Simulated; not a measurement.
# InCo3Sn2: band edges up the ladder

Aim: the gap, band edges and levels at named points of InCo3Sn2.

Program: an electronic-structure code. Level of theory: DFT PBEsol, scalar-relativistic, plane waves, PAW. These are calculated values, not measurements.

That is the level of the relaxation; later steps name their own.

### Step 1. Starting point

Symmetry: P3m1, No. 156, trigonal system. The conventional cell has a = 5.259 Å, b = 5.259 Å, c = 8.396 Å, α = 90.00°, β = 90.00°, γ = 120.00°. Around Co (site symmetry m) lie 3 In at 2.59 to 2.63 Å and 3 Sn at 2.59 Å and 4 Co at 2.63 Å. Co (site symmetry m) has 1 In at 2.59 Å and 5 Sn at 2.59 to 2.63 Å and 4 Co at 2.63 Å as nearest neighbours. Around In (site symmetry 3m) lie 6 Co at 2.59 Å. Around Sn (site symmetry 3m) lie 6 Co at 2.59 Å. In (site symmetry 3m) is surrounded by 6 Co at 2.63 Å. Sn (site symmetry 3m) is surrounded by 6 Co at 2.63 Å.

As a file:

```xyz
12
Lattice="2.6297 -4.5547 0.0000 -5.2594 0.0000 0.0000 0.0000 0.0000 -8.3964" Properties=species:S:1:pos:R:3 pbc="T T T"
Co    1.3148   -2.2774   -4.1982
Co    1.3148   -2.2774    0.0000
Co   -1.3148   -2.2774   -4.1982
Co   -1.3148   -2.2774    0.0000
Co   -2.6297    0.0000   -4.1982
Co   -2.6297    0.0000    0.0000
In    0.0000   -3.0365   -2.0991
Sn    0.0000   -3.0365   -6.2973
Sn   -2.6297   -1.5182   -2.0991
Sn   -2.6297   -1.5182   -6.2973
In    0.0000    0.0000   -4.1982
Sn    0.0000    0.0000    0.0000
```

### Step 2. Probe: one point at the start

File input.yaml:

```yaml
crystal:
  lattice:
    - [2.62967528, -4.55473119, 0.0]
    - [-5.25935056, 0.0, 0.0]
    - [0.0, 0.0, -8.39643072]
  atoms:
    - { symbol: Co, position: [0.5, 0.0, 0.5] }
    - { symbol: Co, position: [0.5, 0.0, 0.0] }
    - { symbol: Co, position: [0.5, 0.5, 0.5] }
    - { symbol: Co, position: [0.5, 0.5, 0.0] }
    - { symbol: Co, position: [0.0, 0.5, 0.5] }
    - { symbol: Co, position: [0.0, 0.5, 0.0] }
    - { symbol: In, position: [0.66666667, 0.33333333, 0.25] }
    - { symbol: Sn, position: [0.66666667, 0.33333333, 0.75] }
    - { symbol: Sn, position: [0.33333333, 0.66666667, 0.25] }
    - { symbol: Sn, position: [0.33333333, 0.66666667, 0.75] }
    - { symbol: In, position: [0.0, 0.0, 0.5] }
    - { symbol: Sn, position: [0.0, 0.0, 0.0] }
basis:
  ecutwfc: 420
kpoints:
  mp_grid: { grid: [6, 6, 2] }
hamiltonian:
  xc: pbesol
scf:
  occupations: { method: gaussian, width: 0.1 }
output:
  forces: true
  stress: true
  eigenvalues: true
```

Started as:

```sh
$ dft run input.yaml --threads 4 --pin off --max-ram 10240MiB --backend cpu --events-out ev --progress --plain --runs-dir out
```

Output, cut to the lines that bear on the results:

```text
[...]
SCF converged after 10 iterations
Free energy (F): -65408.951583 eV
[...]
E sigma→0 (E₀):  -65408.920158 eV
Entropy (-TS):   -0.062850 eV (-5.238 meV/atom)
Fermi energy:    14.378808 eV
[...]
--- Forces (eV/Å), atoms counted from 1 ---
  atom   1  Co     0.04253629     0.02455834    -0.24875851
  atom   2  Co     0.05574446     0.03218408     0.24901794
  atom   3  Co    -0.04253629     0.02455834    -0.24875851
  atom   4  Co    -0.05574446     0.03218408     0.24901794
  atom   5  Co    -0.00000000    -0.04911667    -0.24875851
  atom   6  Co     0.00000000    -0.06436816     0.24901794
  atom   7  In    -0.00000000     0.00000000    -0.12297351
  atom   8  Sn     0.00000000     0.00000000     0.17597243
[...]
--- Stress (GPa, compression-positive) ---
       -2.628619       0.000000      -0.000000
        0.000000      -2.628619      -0.000000
       -0.000000       0.000000      -2.489424
  P = ⅓ Tr σ = -2.5822 GPa (-25.822 kbar)
--- Band table (eV; the first three rows and the last of 14) ---
[...]
```

It took 11 s on 4 threads of Intel Xeon at 2.70GHz, shared host; peak memory 0.88 GiB.

From the probe: pressure -2.6 GPa, largest force 0.26 eV/Å, gap on this mesh none (metal). The gap decides the next run's mesh: 9×9×4 points.

### Step 3. Relaxing cell and atoms

Changes to input.yaml since step 2:

```diff
@@ -21,3 +21,3 @@
 kpoints:
-  mp_grid: { grid: [6, 6, 2] }
+  mp_grid: { grid: [9, 9, 4] }
 hamiltonian:
@@ -30 +30,10 @@
   eigenvalues: true
+  write_density: true
+  write_potential: true
+  elf: true
+  volumetric_format: npy
+relax:
+  adjacent_minimum: "off"
+  f_tol: 0.005
+  max_steps: 80
+  cell: { stress_tol: 0.05 }
```

Started as:

```sh
$ dft run input.yaml --threads 4 --pin off --max-ram 10240MiB --backend cpu --events-out ev --progress --plain --runs-dir out
```

Output:

```text
Warning: RAYON_NUM_THREADS=4 ignored (pool sized by the plan → 4); use --threads N
Engine: dft, x86_64-unknown-linux-gnu
Pseudopotentials: kind: paw
Pseudopotential: Co, paw, valence charge 17, recommended cutoff 420 eV (normal), Co.paw
Pseudopotential: In, paw, valence charge 13, recommended cutoff 420 eV (normal), In.paw
Pseudopotential: Sn, paw, valence charge 14, recommended cutoff 420 eV (normal), Sn.paw
Functional definition: PBEsol
  exchange = pbesol_x
  correlation = pbesol_c
Crystal: 12 atoms, lattice volume = 201.136 Å³
Basis set: ecut = 420 eV, 3959 PW (Γ), exchange–correlation on 72×72×120 points (8 copies of the dense FFT grid, shifted against one another)
Bands: 111, of which v1, the nominal top of the filled ones, is band 92 counted from 1 (91 counted from 0)
Symmetry: 6 space group operations
Space group: P3m1 (ITA 156), of the structure as read, at distance tolerance 5.9e-5 Å
k-points: 43 of 324 (time reversal used)
Non-local potential: Co, projectors of the file, l = 0: 3, l = 1: 2, l = 2: 3, l = 3: 1
Non-local potential: In, projectors of the file, l = 0: 2, l = 1: 2, l = 2: 2, l = 3: 2
Non-local potential: Sn, projectors of the file, l = 0: 2, l = 1: 2, l = 2: 2, l = 3: 2
PAW form: soft (Blöchl's): semilocal exchange-correlation on the pseudo side does not see the compensation charge
PAW frozen core: Co, regenerated for the run's functional, and the local potential with it (the file was generated under x = pbe(κ = 0.804, μ = 0.2195149727645171), c = pbe(β = 0.06672455060314922))
PAW frozen core: In, regenerated for the run's functional, and the local potential with it (the file was generated under x = pbe(κ = 0.804, μ = 0.2195149727645171), c = pbe(β = 0.06672455060314922))
PAW frozen core: Sn, regenerated for the run's functional, and the local potential with it (the file was generated under x = pbe(κ = 0.804, μ = 0.2195149727645171), c = pbe(β = 0.06672455060314922))
PAW one-centre angular grid: Co, 590 points (default); XC on 64 Gauss nodes
PAW one-centre angular grid: In, 590 points (default); XC on 64 Gauss nodes
PAW one-centre angular grid: Sn, 590 points (default); XC on 64 Gauss nodes
Initial density: superposition of atomic densities (neutral atoms: chi_scale 0, normalization atom), corrected by the library's trained network
Initial wavefunctions: pseudopotential atomic-orbital guess
Functional: x = pbesol(κ = 0.804, μ = 0.12345679012345678), c = pbesol(β = 0.046)
SCF iter   1: F=—  HF=-65408.882962 eV  |F-HF|=—  |Δ(HF+E_count)|=         —  Δρ=2.04e-2  dr2=6.56e-1  ethr=1.77e-3  ⟨swp⟩=5.1  Hψ=17547  notcnv=0  defer=88
preconditioner: auto → LDOS  [metal: Δε(μ)=0.002 eV  Ē_g=13.193 eV  σ=0.100 eV  W_gap=0.01  n_scr=66 (ndim 8)  ℏωp=30.5 eV  f_vac=0.024  D(μ)=15.95/eV (n_scr^D=184)  β→1.0]
SCF iter   2: F=—  HF=-65408.904924 eV  |F-HF|=—  |Δ(HF+E_count)|=   2.20e-2  Δρ=1.96e-2  dr2=3.83e-1  ethr=3.56e-4  ⟨swp⟩=3.0  Hψ=9790  notcnv=0  defer=487
SCF iter   3: F=—  HF=-65408.829185 eV  |F-HF|=—  |Δ(HF+E_count)|=   7.57e-2  Δρ=3.40e-3  dr2=3.19e-2  ethr=2.08e-4  ⟨swp⟩=2.0  Hψ=5912  notcnv=0  defer=487
SCF iter   4: F=—  HF=-65408.829152 eV  |F-HF|=—  |Δ(HF+E_count)|=   3.37e-5  Δρ=2.59e-3  dr2=9.88e-3  ethr=1.73e-5  ⟨swp⟩=2.3  Hψ=6613  notcnv=0  defer=487
SCF iter   5: F=—  HF=-65408.828636 eV  |F-HF|=—  |Δ(HF+E_count)|=   5.16e-4  Δρ=8.43e-4  dr2=7.01e-4  ethr=5.37e-6  ⟨swp⟩=2.0  Hψ=5472  notcnv=0  defer=487
SCF iter   6: F=—  HF=-65408.828706 eV  |F-HF|=—  |Δ(HF+E_count)|=   7.02e-5  Δρ=3.55e-4  dr2=1.65e-4  ethr=3.81e-7  ⟨swp⟩=2.0  Hψ=5687  notcnv=0  defer=487
SCF iter   7: F=—  HF=-65408.828717 eV  |F-HF|=—  |Δ(HF+E_count)|=   1.10e-5  Δρ=1.64e-4  dr2=3.80e-5  ethr=8.96e-8  ⟨swp⟩=1.0  Hψ=4286  notcnv=0  defer=487
SCF iter   8: F=—  HF=-65408.828847 eV  |F-HF|=—  |Δ(HF+E_count)|=   1.30e-4  Δρ=5.02e-5  dr2=3.31e-6  ethr=2.07e-8  ⟨swp⟩=1.0  Hψ=4562  notcnv=0  defer=484
SCF iter   9: F=—  HF=-65408.828847 eV  |F-HF|=—  |Δ(HF+E_count)|=   3.47e-8  Δρ=7.99e-6  dr2=1.05e-7  ethr=1.80e-9  ⟨swp⟩=2.0  Hψ=5375  notcnv=0  defer=484
SCF iter  10: F=-65408.828847 eV  HF=-65408.828847 eV  |F-HF|=4.80e-9  |Δ(HF+E_count)|=   2.73e-9  Δρ=2.07e-6  dr2=6.75e-9  ethr=5.43e-11  ⟨swp⟩=13.8  Hψ=33670  notcnv=0
SCF 1 converged in 10 iterations: F = -65408.828847 eV  dr2 = 6.75e-9
relax step   1: F+E_penalty+E_count = -65408.82884665 eV  Δ(F+E_penalty+E_count) = +0.000e0 eV  max|allowed force component| = 2.464e-1 eV/Å  Δτ_max = 0.0000 Å  P = -2.422 GPa  Ω = 201.136 Å³  (10 SCF iters, dr2 threshold 1.00e-7 eV, accepted)
[... 15 lines left out ...]
relax step   2: F+E_penalty+E_count = -65408.87890444 eV  Δ(F+E_penalty+E_count) = -5.006e-2 eV  max|allowed force component| = 9.177e-2 eV/Å  Δτ_max = 0.0394 Å  P = +0.565 GPa  Ω = 196.771 Å³  energy of the carried Pulay correction = +2.826e-3 eV  (7 SCF iters, dr2 threshold 1.20e-6 eV, accepted)
[... 11 lines left out ...]
relax step   3: F+E_penalty+E_count = -65408.88091492 eV  Δ(F+E_penalty+E_count) = -2.010e-3 eV  max|allowed force component| = 3.214e-2 eV/Å  Δτ_max = 0.0285 Å  P = +0.039 GPa  Ω = 197.526 Å³  energy of the carried Pulay correction = +2.333e-3 eV  (6 SCF iters, dr2 threshold 8.93e-7 eV, accepted)
[... 10 lines left out ...]
relax step   4: F+E_penalty+E_count = -65408.88117430 eV  Δ(F+E_penalty+E_count) = -2.594e-4 eV  max|allowed force component| = 7.437e-3 eV/Å  Δτ_max = 0.0070 Å  P = -0.000 GPa  Ω = 197.577 Å³  energy of the carried Pulay correction = +2.299e-3 eV  (6 SCF iters, dr2 threshold 6.46e-8 eV, accepted)
[... 11 lines left out ...]
relax step   5: F+E_penalty+E_count = -65408.88123490 eV  Δ(F+E_penalty+E_count) = -6.060e-5 eV  max|allowed force component| = 2.346e-3 eV/Å  Δτ_max = 0.0028 Å  P = +0.001 GPa  Ω = 197.577 Å³  energy of the carried Pulay correction = +2.299e-3 eV  (8 SCF iters, accepted)
[... 12 lines left out ...]
relax step   6: F+E_penalty+E_count = -65408.87906097 eV  Δ(F+E_penalty+E_count) = +2.174e-3 eV  max|allowed force component| = 2.391e-3 eV/Å  Δτ_max = 0.0000 Å  P = -0.004 GPa  Ω = 197.577 Å³  stress off target by 5.75e-3 GPa  SCF on the basis re-selected at this cell (its energy is not comparable with the rows above)  (8 SCF iters)
basis re-selected at this cell: Δ(F+E_penalty+E_count) = +2.174e-3 eV, ΔP = -0.005 GPa vs the last step (what re-selecting the basis moved, of the pressure what is left beyond the Pulay correction that the steps carried, after the strain that the cell walked since its last selection, with what the two solves' SCF thresholds leave and, on support functions, any second-order correction that the steps lacked; it is no measure of the basis error at this ecutwfc). This SCF's stress stands 5.75e-3 GPa from its target on what of the cell is left free (relax.cell.stress_tol is 5.00e-2 GPa) and its largest allowed force component is 2.39e-3 eV/Å (relax.f_tol is 5.00e-3 eV/Å): within both
SCF converged after 8 iterations
Free energy (F): -65408.879061 eV
Harris-Foulkes:  -65408.879061 eV  (|F-HF|=5.09e-11)
Internal energy: -65408.802308 eV  (E = F + TS)
E sigma→0 (E₀):  -65408.840684 eV
Entropy (-TS):   -0.076753 eV (-6.396 meV/atom)
Fermi energy:    14.711951 eV
--- Per-component energies (eV) ---
  E_band       = -1819.050115
  E_kinetic    = 3985.693688
  E_local      = -27176.431577  (includes V_loc(G=0)·N_el)
  E_nonlocal   = 3378.828493
  E_hartree    = 12406.710869
  E_xc         = -2895.085927
  E_vxc        = -1821.885483  (∫ρ·V_xc dr)
  E_paw        = -33353.747730  (= ΣΔE_a)
  E_vpaw       = -4998.677903  (= ΣTr[D̂ρ^β])
  E_aug_tail   = 0.000410  (compensation charges beyond the density's cutoff)
  E_ewald      = -21757.512212
  E_core_change = 2.741679  (= ΣΔE_core)
  E_smearing   = -0.076753  (= −TS)
  E_closure    = 0.000000  (closes the sum)
  Σ components = -65408.879061   (vs F -65408.879061, Δ=0.00e0)
--- Forces (eV/Å), atoms counted from 1 ---
  atom   1  Co    -0.00207076    -0.00119555     0.00063876
  atom   2  Co     0.00029754     0.00017178     0.00068103
  atom   3  Co     0.00207076    -0.00119555     0.00063876
  atom   4  Co    -0.00029754     0.00017178     0.00068103
  atom   5  Co     0.00000000     0.00239111     0.00063876
  atom   6  Co    -0.00000000    -0.00034357     0.00068103
  atom   7  In    -0.00000000     0.00000000    -0.00113353
  atom   8  Sn    -0.00000000    -0.00000000    -0.00038304
  atom   9  Sn     0.00000000    -0.00000000    -0.00060631
  atom  10  Sn     0.00000000    -0.00000000    -0.00161230
  atom  11  In     0.00000000    -0.00000000     0.00006043
  atom  12  Sn     0.00000000    -0.00000000    -0.00028538
  max |Σ_I F_I| component: 7.57e-7 eV/Å
--- Stress (GPa, compression-positive) ---
       -0.005749      -0.000000       0.000000
       -0.000000      -0.005749      -0.000000
        0.000000      -0.000000       0.000808
  P = ⅓ Tr σ = -0.0036 GPa (-0.036 kbar)
--- Band table (eV; the first three rows and the last of 43) ---
  k-point 0: bands = ["-79.3132", "-79.2978", "-79.2978", "-79.2837", "-79.2684", "-79.2684", "-42.8607", "-42.8428", "-42.7898", "-42.7898", "-42.7883", "-42.7749", "-42.7749", "-42.7633", "-42.7633", "-42.7288", "-42.7147", "-42.7137", "-42.7137", "-42.6911", "-42.6911", "-42.6837", "-42.6837", "-42.6615", "-6.6304", "-6.5342", "-6.5342", "-6.4899", "-6.4899", "-6.4337", "-6.4337", "-6.4053", "-6.4006", "-6.4006", "-6.3736", "-6.3736", "-6.3565", "-6.3565", "-6.3300", "-6.3300", "-6.3053", "-6.3026", "-6.3026", "-6.2416", "0.5918", "0.5918", "0.6145", "0.6179", "0.6179", "0.6737", "0.7617", "0.7617", "0.7882", "0.7882", "3.5673", "5.5051", "6.2730", "8.7754", "9.2075", "10.4613", "10.6749", "10.8694", "10.8694", "11.4067", "11.7889", "12.3584", "12.3584", "12.4814", "12.4814", "12.5045", "12.5183", "12.5183", "12.7851", "12.7851", "12.8277", "13.1845", "13.1845", "13.2557", "13.2557", "13.3404", "13.8961", "13.8961", "14.1778", "14.1778", "14.2798", "14.3291", "14.3291", "14.3421", "14.3421", "14.3769", "14.4264", "14.4264", "14.4629", "14.4629", "15.2990", "15.3222", "15.3347", "15.6965", "16.3499", "16.3499", "16.5877", "17.3209", "18.1077", "18.2490", "18.2490", "19.3373", "19.3373", "19.5837", "20.7612", "20.7612", "21.2965"]
[... 3 lines left out ...]
--- Relaxed structure (5 steps of the walk, 5 accepted, 1 SCFs on fresh bases) ---
  F+E_penalty+E_count = -65408.87906097 eV   max|allowed force component| = 2.391e-3 eV/Å   (the final SCF, on the basis selected at the relaxed cell)
  cell:  # Å, volume = 197.5774 Å³
    - [2.611831276185668, -4.5238244711510385, -3.711549333723207e-18]
    - [-5.223662552371336, 0.0, 7.423098667446414e-18]
    - [1.1850804199889568e-17, 1.8336219870597332e-34, -8.360964027032812]
  atoms:
    - { symbol: Co, position: [0.5003135147984658, 0.0006270295969316176, 0.5025969545687725] }
    - { symbol: Co, position: [0.49910412948329597, -0.0017917410334078454, -0.00262021338371865] }
    - { symbol: Co, position: [0.5003135147984658, 0.49968648520153414, 0.5025969545687725] }
    - { symbol: Co, position: [0.49910412948329597, 0.5008958705167038, -0.0026202133837186486] }
    - { symbol: Co, position: [-0.0006270295969316936, 0.4996864852015341, 0.5025969545687725] }
    - { symbol: Co, position: [0.0017917410334077875, 0.5008958705167038, -0.0026202133837186486] }
    - { symbol: In, position: [0.6666666666666666, 0.3333333333333333, 0.2502393681667617] }
    - { symbol: Sn, position: [0.6666666666666666, 0.3333333333333333, 0.749520515959624] }
    - { symbol: Sn, position: [0.3333333333333333, 0.6666666666666665, 0.2521818519367585] }
    - { symbol: Sn, position: [0.3333333333333333, 0.6666666666666665, 0.7482442734289588] }
    - { symbol: In, position: [-7.934622461614585e-21, -4.777015651485073e-19, 0.49772276262029835] }
    - { symbol: Sn, position: [-7.934622461614248e-21, 4.306482630496815e-19, 0.0021610043324363326] }
```

Wall time 4.4 min (4 threads of Intel Xeon at 2.70GHz, shared host); peak memory 1.3 GiB.

Step by step:

```
step  energy from step 1 (eV/cell)  largest force component (eV/Å)  pressure (GPa)  volume (Å³)
   1                        0.0000                          0.2464           -2.42       201.14
   2                       -0.0501                          0.0918            0.56       196.77
   3                       -0.0521                          0.0321            0.04       197.53
   4                       -0.0523                          0.0074            0.00       197.58
   5                       -0.0524                          0.0023            0.00       197.58
   6                       -0.0502                          0.0024            0.00       197.58
```

Step 1 is the start. Step 6 repeats the geometry before it on a plane-wave basis chosen anew for that cell, so its energy need not be comparable with the rows above.

|  | before | after | change |
| --- | --- | --- | --- |
| a (Å) | 5.259 | 5.224 | -0.7 % |
| b (Å) | 5.259 | 5.224 | -0.7 % |
| c (Å) | 8.396 | 8.361 | -0.4 % |
| volume (Å³/atom) | 16.76 | 16.46 | -1.8 % |
| shortest distance (Å) | 2.591 | 2.550 | -1.6 % |
| space group (0.01 Å) | P3m1 | P3m1 | same |

Forces and stress were held to the start's 6 operations: a distortion of lower symmetry was not tested.

Density in a lattice plane of the grid's cell (edges 5.22 and 8.36 Å, at 0.000 of the third edge), which holds Co and In and Sn.

Ten even steps from '0' (0.03 e/Å³) to '9' (51.69 e/Å³):
```
10000012100000
00000000000000
00000000000000
00000000000000
00000000000000
00000000000000
00000000000000
00000000000000
10000012100000
21000039300001
10000001000000
00000000000000
00000000000000
00000000000000
00000000000000
00000000000000
00000000000000
00000000000000
10000001000000
31000039300001
```
Columns run along the first of these edges and rows up along the second, over one cell in 14 and 20 even steps from the bottom left corner. Atoms in the plane (fractional): Co at (0.50, 0.50), Co at (0.50, 1.00), In at (1.00, 0.50), Sn at (1.00, 0.00).

ELF in the same plane.

Values, 12 rows by 8 columns:
```
0.23 0.29 0.35 0.19 0.31 0.19 0.35 0.29
0.21 0.20 0.20 0.31 0.38 0.31 0.20 0.20
0.03 0.04 0.12 0.32 0.41 0.32 0.12 0.04
0.16 0.15 0.20 0.32 0.38 0.32 0.20 0.15
0.23 0.25 0.30 0.19 0.31 0.19 0.30 0.25
0.00 0.16 0.29 0.33 0.98 0.33 0.29 0.16
0.20 0.26 0.30 0.18 0.26 0.18 0.30 0.26
0.16 0.16 0.20 0.31 0.37 0.31 0.20 0.16
0.04 0.05 0.13 0.30 0.37 0.30 0.13 0.05
0.22 0.22 0.20 0.31 0.37 0.31 0.20 0.22
0.21 0.29 0.35 0.18 0.26 0.18 0.35 0.29
0.00 0.17 0.35 0.35 0.98 0.35 0.35 0.17
```
Columns run along the first of these edges and rows up along the second, over one cell in 8 and 12 even steps from the bottom left corner. Atoms in the plane (fractional): Co at (0.50, 0.50), Co at (0.50, 1.00), In at (1.00, 0.50), Sn at (1.00, 0.00).

Both are smooth fields of the valence electrons: close to the nuclei they are not physical.

[end of part 1 of 2]
